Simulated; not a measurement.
# TiPb3O: a trial structure relaxed, part 3 of 3

The task: take a trial cell of TiPb3O to zero force and stress.

DFT PBE, scalar-relativistic, plane waves, PAW. Earlier steps stand in the parts before.

## (5) Changing settings: mp_grid.shift [0.5, 0.5, 0.5]

Input file input.yaml:

```yaml
crystal:
  lattice:
    - [5.3986645319, 0.0, 0.0]
    - [0.0, 5.3986645319, 0.0]
    - [0.0, 0.0, 5.3986645319]
  atoms:
    - { symbol: Ti, position: [0.5, 0.5, 0.5], spin: 0.4 }
    - { symbol: Pb, position: [0.5, 0.5, 0.0] }
    - { symbol: Pb, position: [0.0, 0.5, 0.5] }
    - { symbol: Pb, position: [0.5, 0.0, 0.5] }
    - { symbol: O, position: [0.0, 0.0, 0.0], spin: 1.4 }
basis:
  ecutwfc: 420
kpoints:
  mp_grid: { grid: [8, 8, 8], shift: [0.5, 0.5, 0.5] }
hamiltonian:
  xc: pbe
scf:
  occupations: { method: gaussian, width: 0.1 }
output:
  forces: true
  eigenvalues: true
  stress: true
magnetization:
  spin_polarized: true
```

Run with:

```console
dft run input.yaml --threads 1 --pin off --max-ram 2560MiB --backend cpu --events-out ev --progress --plain --runs-dir out
```

What it wrote:

```text
Warning: RAYON_NUM_THREADS=1 ignored (pool sized by the plan → 1); use --threads N
Engine: dft, x86_64-unknown-linux-gnu
Pseudopotentials: kind: paw
Pseudopotential: Ti, paw, valence charge 12, recommended cutoff 420 eV (normal), Ti.paw
Pseudopotential: Pb, paw, valence charge 14, recommended cutoff 420 eV (normal), Pb.paw
Pseudopotential: O, paw, valence charge 6, recommended cutoff 420 eV (normal), O.paw
Functional definition: PBE
  parameter kappa = 0.804
  parameter beta = 0.06672455060314922
  exchange = pbe_x(kappa = kappa, mu = beta*pi^2/3)
  correlation = pbe_c(beta = beta)
Crystal: 5 atoms, lattice volume = 157.347 Å³
Basis set: ecut = 420 eV, 3071 PW (Γ), exchange–correlation on 80×80×80 points (8 copies of the dense FFT grid, shifted against one another)
Bands: 38, of which v1, the nominal top of the filled ones, is band 30 counted from 1 (29 counted from 0)
Symmetry: 48 space group operations
Space group: Pm-3m (ITA 221), of the structure as read, at distance tolerance 5.4e-5 Å
Magnetic group: BNS 221.92 (UNI 1594), of the structure as read, at distance tolerance 5.4e-5 Å
k-points: 20 of 512
Non-local potential: Ti, projectors of the file, l = 0: 3, l = 1: 2, l = 2: 3, l = 3: 1
Non-local potential: Pb, projectors of the file, l = 0: 2, l = 1: 2, l = 2: 2, l = 3: 2
Non-local potential: O, projectors of the file, l = 0: 2, l = 1: 2, l = 2: 1
PAW form: soft (Blöchl's): semilocal exchange-correlation on the pseudo side does not see the compensation charge
PAW one-centre angular grid: Ti, 590 points (default); XC on 64 Gauss nodes
PAW one-centre angular grid: Pb, 590 points (default); XC on 64 Gauss nodes
PAW one-centre angular grid: O, 110 points (default); XC on 64 Gauss nodes
Starting moments: Σ|m| = 1.8 μB on 2 of 5 sites
Initial wavefunctions: pseudopotential atomic-orbital guess
Functional: x = pbe(κ = 0.804, μ = 0.2195149727645171), c = pbe(β = 0.06672455060314922)
SCF iter   1: F=—  HF=-38782.991408 eV  |F-HF|=—  |Δ(HF+E_count)|=         —  Δρ=8.34e-2 (↑5.27e-2 ↓8.34e-2)  dr2=6.43e1  dr2_m=8.98e-1  M=3.135 μB ∫|m|=3.198 μB  β_m=0.30  ethr=3.10e-3  ⟨swp⟩=9.5  Hψ=7212  notcnv=0
Mixer restart at iter 1: flushing history
preconditioner: auto → Kerker (q_TF=auto, 2.323 Å⁻¹)  [metal: Δε(μ)=0.021 eV  Ē_g=13.412 eV  σ=0.100 eV  W_gap=0.12  n_scr=26 (ndim 8)  ℏωp=21.3 eV  f_vac=0.003  D(μ)=1.64/eV (n_scr^D=6)]
spin=Collinear: Kerker preconditioning applied to the charge; magnetization (m = ρ↑ − ρ↓) channel mixes plain (no charge-response kernel on spin).
SCF iter   2: F=—  HF=-38783.777950 eV  |F-HF|=—  |Δ(HF+E_count)|=   7.87e-1  Δρ=4.95e-2 (↑2.84e-2 ↓4.95e-2)  dr2=2.75e1  dr2_m=7.15e-1  M=3.005 μB ∫|m|=3.116 μB  β_m=0.49  ethr=3.10e-3  ⟨swp⟩=3.7  Hψ=3645  notcnv=0  defer=78
SCF iter   3: F=—  HF=-38779.233359 eV  |F-HF|=—  |Δ(HF+E_count)|=    4.54e0  Δρ=2.57e-2 (↑1.53e-2 ↓2.57e-2)  dr2=2.81e0  dr2_m=1.76e-1  M=2.262 μB ∫|m|=2.448 μB  β_m=0.65  ethr=3.10e-3  ⟨swp⟩=4.1  Hψ=3767  notcnv=0  defer=61
SCF iter   4: F=—  HF=-38780.367170 eV  |F-HF|=—  |Δ(HF+E_count)|=    1.13e0  Δρ=1.54e-2 (↑9.56e-3 ↓1.54e-2)  dr2=5.89e-1  dr2_m=1.38e-1  M=1.818 μB ∫|m|=1.997 μB  β_m=0.83  ethr=3.10e-3  ⟨swp⟩=2.1  Hψ=2839  notcnv=0  defer=67
SCF iter   5: F=—  HF=-38780.742108 eV  |F-HF|=—  |Δ(HF+E_count)|=   3.75e-1  Δρ=6.05e-3 (↑2.17e-3 ↓6.05e-3)  dr2=1.49e-1  dr2_m=1.39e-2  M=1.678 μB ∫|m|=1.822 μB  β_m=0.91  ethr=9.81e-4  ⟨swp⟩=3.3  Hψ=3286  notcnv=0  defer=70
SCF iter   6: F=—  HF=-38780.705566 eV  |F-HF|=—  |Δ(HF+E_count)|=   3.65e-2  Δρ=2.95e-3 (↑2.29e-3 ↓2.95e-3)  dr2=3.25e-2  dr2_m=5.61e-4  M=1.701 μB ∫|m|=1.834 μB  β_m=0.86  ethr=2.48e-4  ⟨swp⟩=2.1  Hψ=2513  notcnv=0  defer=71
SCF iter   7: F=—  HF=-38780.733844 eV  |F-HF|=—  |Δ(HF+E_count)|=   2.83e-2  Δρ=3.07e-3 (↑5.85e-4 ↓3.07e-3)  dr2=2.17e-2  dr2_m=4.09e-3  M=1.728 μB ∫|m|=1.857 μB  β_m=0.93  ethr=5.41e-5  ⟨swp⟩=2.0  Hψ=2487  notcnv=0  defer=70
SCF iter   8: F=—  HF=-38780.739258 eV  |F-HF|=—  |Δ(HF+E_count)|=   5.41e-3  Δρ=8.82e-4 (↑4.15e-4 ↓8.82e-4)  dr2=2.30e-3  dr2_m=4.46e-4  M=1.718 μB ∫|m|=1.848 μB  β_m=0.97  ethr=3.61e-5  ⟨swp⟩=2.0  Hψ=2128  notcnv=0  defer=70
SCF iter   9: F=—  HF=-38780.739495 eV  |F-HF|=—  |Δ(HF+E_count)|=   2.37e-4  Δρ=3.03e-4 (↑3.03e-4 ↓2.46e-4)  dr2=7.54e-4  dr2_m=1.88e-5  M=1.712 μB ∫|m|=1.841 μB  β_m=0.98  ethr=3.83e-6  ⟨swp⟩=2.0  Hψ=2619  notcnv=0  defer=70
SCF iter  10: F=—  HF=-38780.739665 eV  |F-HF|=—  |Δ(HF+E_count)|=   1.70e-4  Δρ=7.05e-5 (↑7.05e-5 ↓6.89e-5)  dr2=3.02e-5  dr2_m=1.59e-6  M=1.711 μB ∫|m|=1.840 μB  β_m=0.99  ethr=1.26e-6  ⟨swp⟩=2.0  Hψ=2693  notcnv=0  defer=71
SCF iter  11: F=—  HF=-38780.739716 eV  |F-HF|=—  |Δ(HF+E_count)|=   5.10e-5  Δρ=3.60e-5 (↑3.60e-5 ↓3.18e-5)  dr2=1.03e-5  dr2_m=1.70e-7  M=1.710 μB ∫|m|=1.839 μB  β_m=1.00  ethr=5.04e-8  ⟨swp⟩=2.0  Hψ=2271  notcnv=0  defer=71
SCF iter  12: F=—  HF=-38780.739719 eV  |F-HF|=—  |Δ(HF+E_count)|=   2.33e-6  Δρ=5.97e-6 (↑5.97e-6 ↓5.62e-6)  dr2=2.67e-7  dr2_m=4.55e-10  M=1.710 μB ∫|m|=1.839 μB  β_m=0.99  ethr=1.71e-8  ⟨swp⟩=2.0  Hψ=1866  notcnv=0  defer=71
SCF iter  13: F=—  HF=-38780.739719 eV  |F-HF|=—  |Δ(HF+E_count)|=   1.84e-7  Δρ=2.13e-6 (↑2.13e-6 ↓1.87e-6)  dr2=2.80e-8  dr2_m=1.02e-9  M=1.710 μB ∫|m|=1.839 μB  β_m=0.99  ethr=4.46e-10  ⟨swp⟩=2.0  Hψ=2724  notcnv=0  defer=71
SCF iter  14: F=-38780.739719 eV  HF=-38780.739719 eV  |F-HF|=1.69e-8  |Δ(HF+E_count)|=   1.36e-8  Δρ=2.12e-6 (↑3.48e-7 ↓2.12e-6)  dr2=2.00e-8  dr2_m=1.58e-9  M=1.710 μB ∫|m|=1.839 μB  ethr=4.67e-11  ⟨swp⟩=10.1  Hψ=7096  notcnv=0
SCF 1 converged in 14 iterations: F = -38780.739719 eV  dr2 = 2.00e-8
SCF converged after 14 iterations
Magnetization: 1.7103 μB (30.8551 up, 29.1449 down)
Absolute magnetization: 1.8373 μB (∫|ρ↑−ρ↓|, with the PAW one-centre terms)
Spin contamination: 0.0962 ħ² per cell (⟨S²⟩ above its minimum at these occupations)
Per-site moments (μB) at R_I (Å): [(0.2804267763701458, 1.113474559704375), (0.009924452728653386, 1.113474559704375), (0.009924452728653482, 1.113474559704375), (0.009924452728653482, 1.113474559704375), (1.2476423854078476, 1.5746908236913377)]
Free energy (F): -38780.739719 eV
Harris-Foulkes:  -38780.739719 eV  (|F-HF|=1.69e-8)
Internal energy: -38780.712708 eV  (E = F + TS)
E sigma→0 (E₀):  -38780.726214 eV
Entropy (-TS):   -0.027010 eV (-5.402 meV/atom)
Fermi energy:    6.219164 eV
--- Per-component energies (eV) ---
  E_band       = -525.226962
  E_kinetic    = 1308.478275
  E_local      = -5779.653984  (includes V_loc(G=0)·N_el)
  E_nonlocal   = 1107.417798
  E_hartree    = 2330.999134
  E_xc         = -827.645356
  E_vxc        = -605.704402  (∫ρ·V_xc dr)
  E_paw        = -32426.164680  (= ΣΔE_a)
  E_vpaw       = -1217.768513  (= ΣTr[D̂ρ^β])
  E_aug_tail   = 0.002501  (compensation charges beyond the density's cutoff)
  E_ewald      = -4494.146397
  E_smearing   = -0.027010  (= −TS)
  E_closure    = 0.000000  (closes the sum)
  Σ components = -38780.739719   (vs F -38780.739719, Δ=0.00e0)
--- Forces (eV/Å), atoms counted from 1 ---
  atom   1  Ti     0.00000000     0.00000000     0.00000000
  atom   2  Pb     0.00000000     0.00000000    -0.00000000
  atom   3  Pb     0.00000000     0.00000000     0.00000000
  atom   4  Pb     0.00000000    -0.00000000    -0.00000000
  atom   5  O     -0.00000000    -0.00000000    -0.00000000
  max |Σ_I F_I| component: 1.43e-28 eV/Å
--- Stress (GPa, compression-positive) ---
        0.025201       0.000000      -0.000000
        0.000000       0.025201       0.000000
       -0.000000       0.000000       0.025201
  P = ⅓ Tr σ = 0.0252 GPa (0.252 kbar)
--- Band table (eV; the first three rows and the last of 40) ---
  k-point 0 ↑: bands = ["-50.2211", "-26.5552", "-26.5552", "-26.5552", "-10.4244", "-10.3489", "-10.3482", "-10.3482", "-10.3417", "-10.3414", "-10.3414", "-10.3014", "-10.3014", "-10.2824", "-10.2805", "-10.2805", "-10.2488", "-10.1429", "-10.1429", "-10.1415", "-3.1977", "-0.9211", "-0.9211", "3.9605", "3.9664", "3.9664", "5.0790", "5.2236", "5.2236", "7.0896", "7.0896", "7.1833", "8.6833", "8.6833", "8.7694", "8.7694", "8.8007", "9.9624"]
  k-point 1 ↑: bands = ["-50.2210", "-26.5581", "-26.5553", "-26.5553", "-10.4159", "-10.3460", "-10.3427", "-10.3404", "-10.3399", "-10.3332", "-10.3297", "-10.3013", "-10.2917", "-10.2849", "-10.2790", "-10.2784", "-10.2549", "-10.1571", "-10.1563", "-10.1422", "-3.0834", "-1.0804", "-0.9095", "4.0214", "4.0244", "4.0821", "4.8973", "5.2549", "5.2882", "6.7789", "6.7914", "7.1639", "8.3686", "8.4215", "8.7615", "8.9106", "9.0070", "9.6352"]
  k-point 2 ↑: bands = ["-50.2209", "-26.5623", "-26.5554", "-26.5554", "-10.4035", "-10.3466", "-10.3418", "-10.3394", "-10.3276", "-10.3123", "-10.3099", "-10.3013", "-10.2885", "-10.2758", "-10.2726", "-10.2690", "-10.2655", "-10.1834", "-10.1823", "-10.1422", "-2.8825", "-1.3438", "-0.8928", "4.1052", "4.1222", "4.2543", "4.7392", "5.3259", "5.3499", "6.3531", "6.3781", "7.1631", "7.7750", "8.1062", "8.7549", "9.1588", "9.2809", "9.5551"]
  k-point 19 ↓: bands = ["-49.9543", "-26.2960", "-26.2960", "-26.2960", "-10.3329", "-10.3311", "-10.3311", "-10.3271", "-10.2887", "-10.2846", "-10.2846", "-10.2738", "-10.2738", "-10.2276", "-10.2233", "-10.2233", "-10.1822", "-10.1822", "-10.1769", "-8.3912", "-1.4900", "-1.3564", "-1.3564", "2.8348", "4.2078", "4.2078", "4.2466", "5.6847", "5.6847", "6.4790", "6.5302", "6.5302", "9.0291", "9.0640", "9.0640", "11.0126", "11.0126", "11.1658"]
```

It took 18 s on 1 thread of Intel Xeon Platinum 8488C (Sapphire Rapids), shared host; peak memory 0.62 GiB.

| run | ending | energy change | pressure (GPa) | gap (eV) | abs. moment (μB) | force (eV/Å) | cycles | time |
| --- | --- | --- | --- | --- | --- | --- | --- | --- |
| step 4 | converged | 0 | 0.0 | 0.00 | 1.79 | 0.00 | - | 92 s |
| variant | converged | -0.1 meV/atom | 0.0 | 0.00 | 1.84 | 0.00 | 14 | 18 s |

Changing the k-point mesh leaves the energy as it was (-0.1 meV/atom).

## (6) What came out

The summary covers parts 1 to 3. Changes of volume or cell count from the first structure of part 1.

```
                                                              quantity                                                                      value
                                symmetry at the end (tolerance 0.05 Å)                                                space group Pm-3m (No. 221)
                                                     conventional cell  a = 5.399 Å, b = 5.399 Å, c = 5.399 Å, α = 90.00°, β = 90.00°, γ = 90.00°
                                                                volume                                                              31.47 Å³/atom
energy over the elements (uncorrected; H, N, O, F and Cl as molecules)                                                              +0.63 eV/atom
                                                       gap on the mesh                                                               none (metal)
                                                          total moment                                                               1.66 μB/cell
```

What this shows: The space group Pm-3m (No. 221) is kept, and the volume per atom grows by 65.1 % from the first guess. The formation energy is positive, so the separate elements lie lower. No finished test with a distortion of lower symmetry is shown, so the end may be a saddle point. The runs treat Pb without spin-orbit coupling. Other magnetic orders were not searched.
